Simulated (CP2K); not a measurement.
# PM6 run of SbF3 (antimony trifluoride)

Aim: the vertical singlet–triplet gap of SbF3 (antimony trifluoride) at PM6, from 2 runs. 

Program for the calculation: CP2K 2026.2.

5 further runs of the same task are left out: 2 that didn't finish, 3 set aside as unsound or not needed.

### 1 The system as given

The species is SbF3 (4 atoms), meant as a singlet with charge 0. As SMILES, `[F][Sb]([F])[F]`. The shape comes from GFN2-xTB, which is rough for such elements, and wasn't checked as a minimum.

Bond lengths: F1–Sb2 1.951 Å, Sb2–F3 1.949 Å, Sb2–F4 1.949 Å. Angles: F1–Sb2–F3 88.2°, F1–Sb2–F4 87.6°, F3–Sb2–F4 88.4°.

### 2 Energy and gradient at PM6

molecule.xyz

```xyz
4

F     -1.506110    -0.364640     0.351400
Sb     0.150400     0.642200     0.571070
F      1.119060    -1.044720     0.449900
F      0.236650     0.767160    -1.372380
```

gas.inp

```
&FORCE_EVAL
  METHOD Quickstep
  &DFT
    CHARGE 0
    MULTIPLICITY 1
    &QS
      METHOD PM6
      EPS_DEFAULT 1.0E-10
      &SE
        &COULOMB
          CUTOFF [angstrom] 50
          RC_RANGE [angstrom] 0
        &END COULOMB
        &EXCHANGE
          CUTOFF [angstrom] 50
          RC_RANGE [angstrom] 0
        &END EXCHANGE
      &END SE
    &END QS
    &POISSON
      PERIODIC NONE
      POISSON_SOLVER ANALYTIC
    &END POISSON
    &SCF
      SCF_GUESS ATOMIC
      EPS_SCF 1.0E-06
      MAX_SCF 150
      ADDED_MOS 4
      &DIAGONALIZATION
        ALGORITHM STANDARD
      &END DIAGONALIZATION
      &MIXING
        METHOD DIRECT_P_MIXING
        ALPHA 0.4
      &END MIXING
    &END SCF
    &PRINT
      &MOMENTS
        PERIODIC F
        REFERENCE COM
        MAX_MOMENT 1
      &END MOMENTS
      &MO ON
        ENERGIES T
        OCCUPATION_NUMBERS T
        NDIGITS 6
        &EACH
          QS_SCF 0
        &END EACH
        ADD_LAST NUMERIC
      &END MO
      &HIRSHFELD OFF
      &END HIRSHFELD
    &END PRINT
  &END DFT
  &SUBSYS
    &CELL
      ABC [angstrom] 10.6 9.8 9.9
      PERIODIC NONE
    &END CELL
    &TOPOLOGY
      COORD_FILE_NAME molecule.xyz
      COORD_FILE_FORMAT XYZ
      &CENTER_COORDINATES
      &END CENTER_COORDINATES
    &END TOPOLOGY
  &END SUBSYS
  &PRINT
    &FORCES ON
    &END FORCES
  &END PRINT
&END FORCE_EVAL
&GLOBAL
  PROJECT gas
  RUN_TYPE ENERGY_FORCE
  PRINT_LEVEL MEDIUM
&END GLOBAL
```

Run with:

```bash
$ OMP_NUM_THREADS=1 cp2k.psmp -i gas.inp -o gas.out
```

What it wrote:

```text
CP2K| version string:                                       CP2K version 2026.2
[...]
 GLOBAL| Method name                                                        CP2K
[...]
 GLOBAL| Run type                                                   ENERGY_FORCE
[...]
                             - Atoms:                                          4
[...]
                             - Spherical basis functions:                     21
[...]
 Number of electrons:                                                         26
[...]
     1 P_Mix/Diag. 0.40E+00    0.0     1.14513347       -54.0416723540 -5.40E+01
[...]
    19 DIIS/Diag.  0.14E-06    0.0     0.00000060       -56.6014121456 -1.42E-11
  *** SCF run converged in    19 steps ***
  Core-core repulsion energy [eV]:                           1381.03608750089734
  Core Hamiltonian energy [eV]:                             -2639.23088941101378
  Two-electron integral energy [eV]:                         -564.01590161311447
  Electronic energy [eV]:                                   -2921.23884021757112
  Total energy [eV]:                                        -1540.20275271667379
  Atomic reference energy [eV]:                              1533.18951976333506
  Heat of formation [kcal/mol]:                              -161.72900679047481
[...]
 SE_DIPOLE| Moment [Debye]         -0.91384943      -3.84493599      -3.42464613
 SE_DIPOLE| Derivative [a.u.]       0.00000000       0.00000000       0.00000000
 ENERGY| Total FORCE_EVAL ( QS ) energy [hartree]            -56.601412145585904
 FORCES| Atomic forces [hartree/bohr]
 FORCES|   Atom     x               y               z               |f|
 FORCES|      1 -1.27098667E-02 -1.55487868E-03  4.81160799E-03   1.36788132E-02
 FORCES|      2 -5.21828329E-04  1.19060299E-03  1.03915128E-03   1.66423426E-03
 FORCES|      3  1.04552116E-02 -8.04667776E-03  5.21781066E-03   1.41875305E-02
 FORCES|      4  2.77648345E-03  8.41095346E-03 -1.10685699E-02   1.41762562E-02
 FORCES| Sum     2.77555756E-16 -6.66133815E-16  5.55111512E-16
 FORCES| Total atomic force                                       9.10450574E-16
[...]
```

It took 1.4 s on 1 thread of Intel Xeon Platinum 8259CL at 2.50GHz (Skylake/Cascade Lake), shared host; peak memory 0.18 GiB.

### 3 The triplet, same level

molecule.xyz is that of step 2.

mol.inp

```
&GLOBAL
   PROJECT mol
   RUN_TYPE ENERGY_FORCE
   PRINT_LEVEL MEDIUM
&END GLOBAL

&FORCE_EVAL
   METHOD Quickstep
   &DFT
      MULTIPLICITY 3
      UNRESTRICTED_KOHN_SHAM T
      &QS
         METHOD PM6
         EPS_DEFAULT 1.0E-10
         &SE
            &COULOMB
               CUTOFF [angstrom] 50
               RC_RANGE [angstrom] 0
            &END COULOMB
            &EXCHANGE
               CUTOFF [angstrom] 50
               RC_RANGE [angstrom] 0
            &END EXCHANGE
         &END SE
      &END QS
      &POISSON
         PERIODIC NONE
         POISSON_SOLVER ANALYTIC
      &END POISSON
      &SCF
         SCF_GUESS ATOMIC
         EPS_SCF 1.0E-06
         MAX_SCF 100
         ADDED_MOS 4
         &DIAGONALIZATION
            ALGORITHM STANDARD
         &END DIAGONALIZATION
         &MIXING
            METHOD DIRECT_P_MIXING
            ALPHA 0.4
         &END MIXING
      &END SCF
      &PRINT
         &MOMENTS
            PERIODIC F
            REFERENCE COM
            MAX_MOMENT 1
         &END MOMENTS
         &MO ON
            ENERGIES T
            OCCUPATION_NUMBERS T
            NDIGITS 6
            &EACH
               QS_SCF 0
            &END EACH
            ADD_LAST NUMERIC
         &END MO
         &HIRSHFELD OFF
         &END HIRSHFELD
      &END PRINT
   &END DFT
   &SUBSYS
      &CELL
         ABC 10.6 9.8 9.9
         PERIODIC NONE
      &END CELL
      &TOPOLOGY
         COORD_FILE_NAME molecule.xyz
         COORD_FILE_FORMAT XYZ
         &CENTER_COORDINATES
         &END CENTER_COORDINATES
      &END TOPOLOGY
   &END SUBSYS
   &PRINT
      &FORCES ON
      &END FORCES
   &END PRINT
&END FORCE_EVAL
```

Run with:

```bash
$ OMP_NUM_THREADS=1 cp2k.psmp -i mol.inp -o mol.out
```

What it wrote:

```text
CP2K| version string:                                       CP2K version 2026.2
[...]
 GLOBAL| Method name                                                        CP2K
[...]
 GLOBAL| Run type                                                   ENERGY_FORCE
[...]
                             - Atoms:                                          4
[...]
                             - Spherical basis functions:                     21
[...]
 Number of electrons:                                                         14
[...]
     1 P_Mix/Diag. 0.40E+00    0.0     0.57563763       -54.0416723540 -5.40E+01
[...]
    38 DIIS/Diag.  0.51E-06    0.0     0.00000022       -56.5027181650  4.92E-12
  *** SCF run converged in    38 steps ***
  Core-core repulsion energy [eV]:                           1381.03608750089734
  Core Hamiltonian energy [eV]:                             -2641.81314754769392
  Two-electron integral energy [eV]:                         -553.48018575937579
  Electronic energy [eV]:                                   -2918.55324042738175
  Total energy [eV]:                                        -1537.51715292648464
  Atomic reference energy [eV]:                              1533.18951976333506
  Heat of formation [kcal/mol]:                               -99.79759946466520
[...]
 SE_DIPOLE| Moment [Debye]         -1.74180138      -5.98735304      -5.54759826
 SE_DIPOLE| Derivative [a.u.]       0.00000000       0.00000000       0.00000000
 ENERGY| Total FORCE_EVAL ( QS ) energy [hartree]            -56.502718164995024
 FORCES| Atomic forces [hartree/bohr]
 FORCES|   Atom     x               y               z               |f|
 FORCES|      1 -1.14198862E-02  4.06726907E-03 -2.36728675E-03   1.23515394E-02
 FORCES|      2  6.60381890E-03 -9.75095749E-03 -2.42204317E-03   1.20232229E-02
 FORCES|      3  1.25361903E-02 -4.94927210E-03  1.32129669E-02   1.88741584E-02
 FORCES|      4 -7.72012301E-03  1.06329605E-02 -8.42363694E-03   1.56082609E-02
 FORCES| Sum    -3.88578059E-16  1.11022302E-16  1.11022302E-16
 FORCES| Total atomic force                                       4.19100001E-16
[...]
```

It took 1.5 s on 1 thread of Intel Xeon Platinum 8259CL at 2.50GHz (Skylake/Cascade Lake), shared host; peak memory 0.19 GiB.

### 4 What came out

Level: PM6.

| quantity | value |
| --- | --- |
| singlet: total energy | -56.60141 Eh |
| singlet: dipole moment | 5.23 D |
| singlet: HOMO energy | -11.94 eV |
| singlet: LUMO energy | -1.28 eV |
| singlet: HOMO–LUMO gap | 10.66 eV |
| singlet: heat of formation at this unrelaxed shape | -161.7 kcal/mol |
| singlet: largest force on an atom | 0.730 eV/Å |
| triplet: total energy | -56.50272 Eh |
| triplet: dipole moment | 8.35 D |
| triplet: HOMO energy (highest over α and β) | -9.23 eV |
| triplet: LUMO energy (lowest over α and β) | -3.84 eV |
| triplet: heat of formation at this unrelaxed shape | -99.8 kcal/mol |
| triplet: largest force on an atom | 0.971 eV/Å |
| vertical energy of the triplet above the singlet | 2.686 eV |

In words: At this shape the triplet lies 2.69 eV (62 kcal/mol) above the singlet. The largest force (singlet) is 0.73 eV/Å: the shape isn't a stationary point for this species at this level.
